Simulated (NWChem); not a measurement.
Species: C3H5F; SMILES C(F)(C)=C

Computed with NWChem. The geometry was optimised at PBE-D3(BJ)/def2-SVP. Vertical excitations in the gas phase; the lowest state need not have the same character in each row.

```csv
level,"lowest excitation, singlet (eV)","lowest state with f > 0.02, singlet (eV)",orbital gap (eV)
"PBE/def2-SVP, full TDDFT",7.14,7.43,5.48
"B3LYP/def2-SVP, full TDDFT",7.56,7.61,7.29
"PBE0/def2-SVP, full TDDFT",7.70,7.70,7.77
"LDA (Slater exchange, VWN5)/def2-SVP, full TDDFT",7.16,7.45,5.44
```
